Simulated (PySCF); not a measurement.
**From one method to the next for I**

Aim: see what other levels and later steps give for I.

Program: PySCF 2.14.0. Level of theory: each script names its method and basis. These are calculated values, not measurements.

6 further runs of the same task are left out: 2 for a known fault of the program, 4 that didn't finish.

## 1. The atom

I: 1 atom, charge 0, spin multiplicity 2.

## 2. The run that the others are compared with

Contents of input.py:

```python
from pyscf import gto, scf, mcscf

mol = gto.M(
    atom='I 0 0 0',
    basis='ano-rcc-vdzp',
    charge=0,
    spin=1,
    symmetry=True,
    verbose=3,
)
mf = scf.ROHF(mol)
mf = mf.sfx2c1e()
mf.kernel()
mc = mcscf.CASSCF(mf, 6, 7)
mc.kernel()
mc.analyze()
mf.dip_moment()
print('orbital energies (hartree):', mf.mo_energy[..., max(0, mol.nelec[1]-3):mol.nelec[0]+3].round(4))
```

On the command line:

```console
$ python input.py
```

Standard output:

```text
converged SCF energy = -7112.66038065355

WARN: Wave-function symmetry for SO3 not supported. Wfn symmetry is mapped to D2h/C2v group.

WARN: mwfnsym Id 7 not found in group SO3. This might be caused by the projection from high-symmetry group to D2h symmetry.

CASSCF energy = -7112.66551116515
CASCI E = -7112.66551116515  E(CI) = -11.3068816519162  S^2 = 0.7500000
Dipole moment(X, Y, Z, Debye):  0.00000, -0.00000,  0.00000
orbital energies (hartree): [-0.8777 -0.3914 -0.3914 -0.2517  0.4576  0.4662  0.4662]
```

It took 5.4 s on 1 thread, shared host.

Base result: E(SCF) = -7112.660381 Eh, E(CAS) − E(SCF) = -0.00513 Eh.

## 3. Population analysis

Variant 1 changes step after the SCF: casscf → analyze.

Contents of input.py:

```python
from pyscf import gto, scf

mol = gto.M(
    atom='I 0 0 0',
    basis='ano-rcc-vdzp',
    charge=0,
    spin=1,
    symmetry=True,
    verbose=3,
)
mf = scf.ROHF(mol)
mf = mf.sfx2c1e()
mf.kernel()
mf.analyze()
print('orbital energies (hartree):', mf.mo_energy[..., max(0, mol.nelec[1]-3):mol.nelec[0]+3].round(4))
```

On the command line:

```console
$ python input.py
```

Standard output:

```text
converged SCF energy = -7112.66038065355
Wave-function symmetry = SO3
occupancy for each irrep:    s+0  p-1  p+0  p+1  d-2  d-1  d+0  d+1  d+2  f-3  f-2  f-1  f+0  f+1  f+2  f+3
double occ                     5    4    4    3    2    2    2    2    2    0    0    0    0    0    0    0
single occ                     0    0    0    1    0    0    0    0    0    0    0    0    0    0    0    0
**** MO energy ****
                          Roothaan           | alpha              | beta
MO #1   (s+0 #1 ) energy= -1224.89917571421  | -1224.90028900769  | -1224.89806242072  occ= 2
MO #2   (s+0 #2 ) energy= -192.917130295435  | -192.917819123403  | -192.916441467469  occ= 2
MO #3   (p+1 #1 ) energy= -173.02164459873   | -173.024690036684  | -173.018599160776  occ= 2
MO #4   (p+0 #1 ) energy= -173.020727403678  | -173.021080850425  | -173.020373956932  occ= 2
MO #5   (p-1 #1 ) energy= -173.020725448085  | -173.021078894832  | -173.020372001339  occ= 2
MO #6   (s+0 #3 ) energy= -40.5091859568185  | -40.5105714561973  | -40.5078004574399  occ= 2
MO #7   (p+1 #2 ) energy= -33.8917177551029  | -33.8963385280439  | -33.8870969821619  occ= 2
MO #8   (p+0 #2 ) energy= -33.8867638397555  | -33.8873374092316  | -33.8861902702794  occ= 2
MO #9   (p-1 #2 ) energy= -33.8867568316956  | -33.8873304011852  | -33.886183262206   occ= 2
MO #10  (d+1 #1 ) energy= -23.9318238252323  | -23.9331765205857  | -23.930471129879   occ= 2
MO #11  (d-2 #1 ) energy= -23.931819133042   | -23.933171828378   | -23.9304664377061  occ= 2
MO #12  (d+2 #1 ) energy= -23.9318191330635  | -23.9331718283994  | -23.9304664377276  occ= 2
MO #13  (d+0 #1 ) energy= -23.9286186889066  | -23.9292572506875  | -23.9279801271257  occ= 2
MO #14  (d-1 #1 ) energy= -23.927013800366   | -23.9272953008243  | -23.9267322999077  occ= 2
MO #15  (s+0 #4 ) energy= -7.75851141391522  | -7.76270798282632  | -7.75431484500439  occ= 2
MO #16  (p+1 #3 ) energy= -5.59475931619252  | -5.60607096749892  | -5.58344766474345  occ= 2
MO #17  (p+0 #3 ) energy= -5.58092298019854  | -5.58236341074284  | -5.57948254965425  occ= 2
MO #18  (p-1 #3 ) energy= -5.58092242211407  | -5.58236285116216  | -5.57948199306601  occ= 2
MO #19  (d+1 #2 ) energy= -2.30947905681309  | -2.31464196218904  | -2.30431615143715  occ= 2
MO #20  (d-2 #2 ) energy= -2.30947534280981  | -2.31463826434444  | -2.30431242127521  occ= 2
MO #21  (d+2 #2 ) energy= -2.30947534288095  | -2.31463826441561  | -2.30431242134629  occ= 2
MO #22  (d+0 #2 ) energy= -2.29899788373608  | -2.3013905811003   | -2.29660518637187  occ= 2
MO #23  (d-1 #2 ) energy= -2.29375535949358  | -2.29476221768657  | -2.29274850130059  occ= 2
MO #24  (s+0 #5 ) energy= -0.877659404430748 | -0.921689051125181 | -0.833629757736292 occ= 2
MO #25  (p+0 #4 ) energy= -0.391375203555293 | -0.403005502892801 | -0.379744904217744 occ= 2
MO #26  (p-1 #4 ) energy= -0.391374780373073 | -0.403005071735328 | -0.379744489010787 occ= 2
MO #27  (p+1 #4 ) energy= -0.251746215519682 | -0.451876846474909 | -0.0516154363749397 occ= 1
MO #28  (p+1 #5 ) energy= 0.457580384924481  | 0.433785892046387  | 0.481374729470399  occ= 0
MO #29  (p+0 #5 ) energy= 0.466227895283052  | 0.463055333551631  | 0.469400457014502  occ= 0
MO #30  (p-1 #5 ) energy= 0.466227923130257  | 0.463055351941005  | 0.469400494319514  occ= 0
MO #31  (d-2 #3 ) energy= 0.638692937674895  | 0.606121321746246  | 0.671264553603551  occ= 0
MO #32  (d+2 #3 ) energy= 0.638692937670943  | 0.606121321742344  | 0.671264553599544  occ= 0
MO #33  (d+1 #3 ) energy= 0.638693713736997  | 0.606122081667076  | 0.671265345806913  occ= 0
MO #34  (d+0 #3 ) energy= 0.64215523475053   | 0.628164379637727  | 0.656146089863338  occ= 0
MO #35  (d-1 #3 ) energy= 0.643885648024124  | 0.639184451688181  | 0.648586844360062  occ= 0
MO #36  (s+0 #6 ) energy= 0.698275444905706  | 0.687991320994089  | 0.708559568817189  occ= 0
MO #37  (f-3 #1 ) energy= 1.97980138603528   | 1.97524512114014   | 1.98435765093041   occ= 0
MO #38  (f+3 #1 ) energy= 1.97980138604675   | 1.97524512115161   | 1.98435765094188   occ= 0
MO #39  (f+1 #1 ) energy= 1.98274072052908   | 1.97869753351518   | 1.98678390754297   occ= 0
MO #40  (f-2 #1 ) energy= 1.98715448170106   | 1.98388091150903   | 1.99042805189309   occ= 0
MO #41  (f+2 #1 ) energy= 1.98715448182086   | 1.98388091162882   | 1.99042805201289   occ= 0
MO #42  (f+0 #1 ) energy= 1.99303695743825   | 1.9907895430087    | 1.9952843718678    occ= 0
MO #43  (f-1 #1 ) energy= 2.00039195663403   | 1.99942723690759   | 2.00135667636048   occ= 0
 ** Mulliken atomic charges  **
charge of    0I =     -0.00000
Dipole moment(X, Y, Z, Debye):  0.00000, -0.00000,  0.00000
orbital energies (hartree): [-0.8777 -0.3914 -0.3914 -0.2517  0.4576  0.4662  0.4662]
```

Run time: 4.1 s. Hardware: 1 thread, shared host.

Result: E(SCF) = -7112.660381 Eh (no change).

## 4. B3lyp (ROKS)

Variant 2 changes functional: none (Hartree–Fock) → b3lyp; SCF type: ROHF → ROKS; step after the SCF: casscf → analyze.

Contents of input.py:

```python
from pyscf import gto, dft

mol = gto.M(
    atom='I 0 0 0',
    basis='ano-rcc-vdzp',
    charge=0,
    spin=1,
    symmetry=True,
    verbose=3,
)
mf = dft.ROKS(mol, xc='b3lyp')
mf = mf.sfx2c1e()
mf.kernel()
mf.analyze()
print('orbital energies (hartree):', mf.mo_energy[..., max(0, mol.nelec[1]-3):mol.nelec[0]+3].round(4))
```

On the command line:

```console
$ python input.py
```

Standard output:

```text
converged SCF energy = -7115.67858352833
Wave-function symmetry = SO3
occupancy for each irrep:    s+0  p-1  p+0  p+1  d-2  d-1  d+0  d+1  d+2  f-3  f-2  f-1  f+0  f+1  f+2  f+3
double occ                     5    4    4    3    2    2    2    2    2    0    0    0    0    0    0    0
single occ                     0    0    0    1    0    0    0    0    0    0    0    0    0    0    0    0
**** MO energy ****
                          Roothaan           | alpha              | beta
MO #1   (s+0 #1 ) energy= -1212.75695076017  | -1212.75763127068  | -1212.75627024965  occ= 2
MO #2   (s+0 #2 ) energy= -188.156333941059  | -188.156737373983  | -188.155930508136  occ= 2
MO #3   (p+1 #1 ) energy= -168.990961822677  | -168.99242385915   | -168.989499786203  occ= 2
MO #4   (p-1 #1 ) energy= -168.988553559657  | -168.988826156075  | -168.988280963239  occ= 2
MO #5   (p+0 #1 ) energy= -168.988529271008  | -168.988801867656  | -168.988256674361  occ= 2
MO #6   (s+0 #3 ) energy= -38.3029704445634  | -38.3036756976668  | -38.3022651914602  occ= 2
MO #7   (p+1 #2 ) energy= -32.0485773110781  | -32.0504478168504  | -32.0467068053059  occ= 2
MO #8   (p-1 #2 ) energy= -32.0411065830028  | -32.0414761382316  | -32.0407370277742  occ= 2
MO #9   (p+0 #2 ) energy= -32.0410596516835  | -32.0414292084625  | -32.0406900949045  occ= 2
MO #10  (d-2 #1 ) energy= -22.6030138449676  | -22.6039089484994  | -22.6021187414357  occ= 2
MO #11  (d+2 #1 ) energy= -22.6030131508712  | -22.6039088306357  | -22.6021174711067  occ= 2
MO #12  (d+1 #1 ) energy= -22.602984598692   | -22.6038797067207  | -22.6020894906632  occ= 2
MO #13  (d+0 #1 ) energy= -22.5994686645212  | -22.5999115098899  | -22.5990258191526  occ= 2
MO #14  (d-1 #1 ) energy= -22.5977257025449  | -22.5979421404114  | -22.5975092646785  occ= 2
MO #15  (s+0 #4 ) energy= -6.85711383111975  | -6.85901721871046  | -6.85521044352893  occ= 2
MO #16  (p+1 #3 ) energy= -4.88410313791528  | -4.8884675978137   | -4.87973867801237  occ= 2
MO #17  (p-1 #3 ) energy= -4.86430164806123  | -4.86516160686699  | -4.86344168925549  occ= 2
MO #18  (p+0 #3 ) energy= -4.86427090436056  | -4.86513086003181  | -4.86341094868926  occ= 2
MO #19  (d-2 #2 ) energy= -1.94839222059414  | -1.95145608555771  | -1.94532835563057  occ= 2
MO #20  (d+1 #2 ) energy= -1.94837413987751  | -1.95143802629082  | -1.94531025346421  occ= 2
MO #21  (d+2 #2 ) energy= -1.94832087868182  | -1.9514326974543   | -1.94520905990935  occ= 2
MO #22  (d+0 #2 ) energy= -1.93700541784367  | -1.93849469350329  | -1.93551614218406  occ= 2
MO #23  (d-1 #2 ) energy= -1.93136648013834  | -1.93204650357187  | -1.93068645670482  occ= 2
MO #24  (s+0 #5 ) energy= -0.691575627330739 | -0.707997792244408 | -0.675153462417042 occ= 2
MO #25  (p+0 #4 ) energy= -0.282676235497306 | -0.288646908616867 | -0.276705562377734 occ= 2
MO #26  (p-1 #4 ) energy= -0.282669554768448 | -0.288640277225458 | -0.27669883231144  occ= 2
MO #27  (p+1 #4 ) energy= -0.274995554948778 | -0.330203154332606 | -0.219787955747472 occ= 1
MO #28  (p+1 #5 ) energy= 0.296079706869437  | 0.285704942417053  | 0.306454471499855  occ= 0
MO #29  (p+0 #5 ) energy= 0.310237384504345  | 0.308400648234901  | 0.312074120773802  occ= 0
MO #30  (p-1 #5 ) energy= 0.310239048117844  | 0.308402295317457  | 0.312075800918208  occ= 0
MO #31  (d+1 #3 ) energy= 0.43079416217896   | 0.41453193387361   | 0.447056390484314  occ= 0
MO #32  (d-2 #3 ) energy= 0.430799219367908  | 0.414536806222528  | 0.447061632513284  occ= 0
MO #33  (d+2 #3 ) energy= 0.431798481575318  | 0.414670462849672  | 0.448926500300966  occ= 0
MO #34  (d+0 #3 ) energy= 0.441858667284858  | 0.434061675177376  | 0.449655659392343  occ= 0
MO #35  (d-1 #3 ) energy= 0.446894240145272  | 0.44376480398892   | 0.450023676301614  occ= 0
MO #36  (s+0 #6 ) energy= 0.485649378258381  | 0.479748744918243  | 0.491550011598272  occ= 0
MO #37  (f-3 #1 ) energy= 1.57457063700134   | 1.57097361437073   | 1.57816765963195   occ= 0
MO #38  (f+3 #1 ) energy= 1.57457563071452   | 1.57097302362652   | 1.57817823780251   occ= 0
MO #39  (f+1 #1 ) energy= 1.57751485659331   | 1.57434651537528   | 1.58068319781134   occ= 0
MO #40  (f-2 #1 ) energy= 1.58189073262185   | 1.57937377685048   | 1.58440768839322   occ= 0
MO #41  (f+2 #1 ) energy= 1.58196714072562   | 1.57939693225785   | 1.58453734919339   occ= 0
MO #42  (f+0 #1 ) energy= 1.58788445967548   | 1.58613565012743   | 1.58963326922352   occ= 0
MO #43  (f-1 #1 ) energy= 1.59526787414692   | 1.59454582925978   | 1.59598991903405   occ= 0
 ** Mulliken atomic charges  **
charge of    0I =     -0.00000
Dipole moment(X, Y, Z, Debye):  0.00000, -0.00000,  0.00000
orbital energies (hartree): [-0.6916 -0.2827 -0.2827 -0.275   0.2961  0.3102  0.3102]
```

Run time: 5 s. Hardware: 1 thread, shared host.

This run: E(SCF) = -7115.678584 Eh.

(Continued in part 2 of 2.)
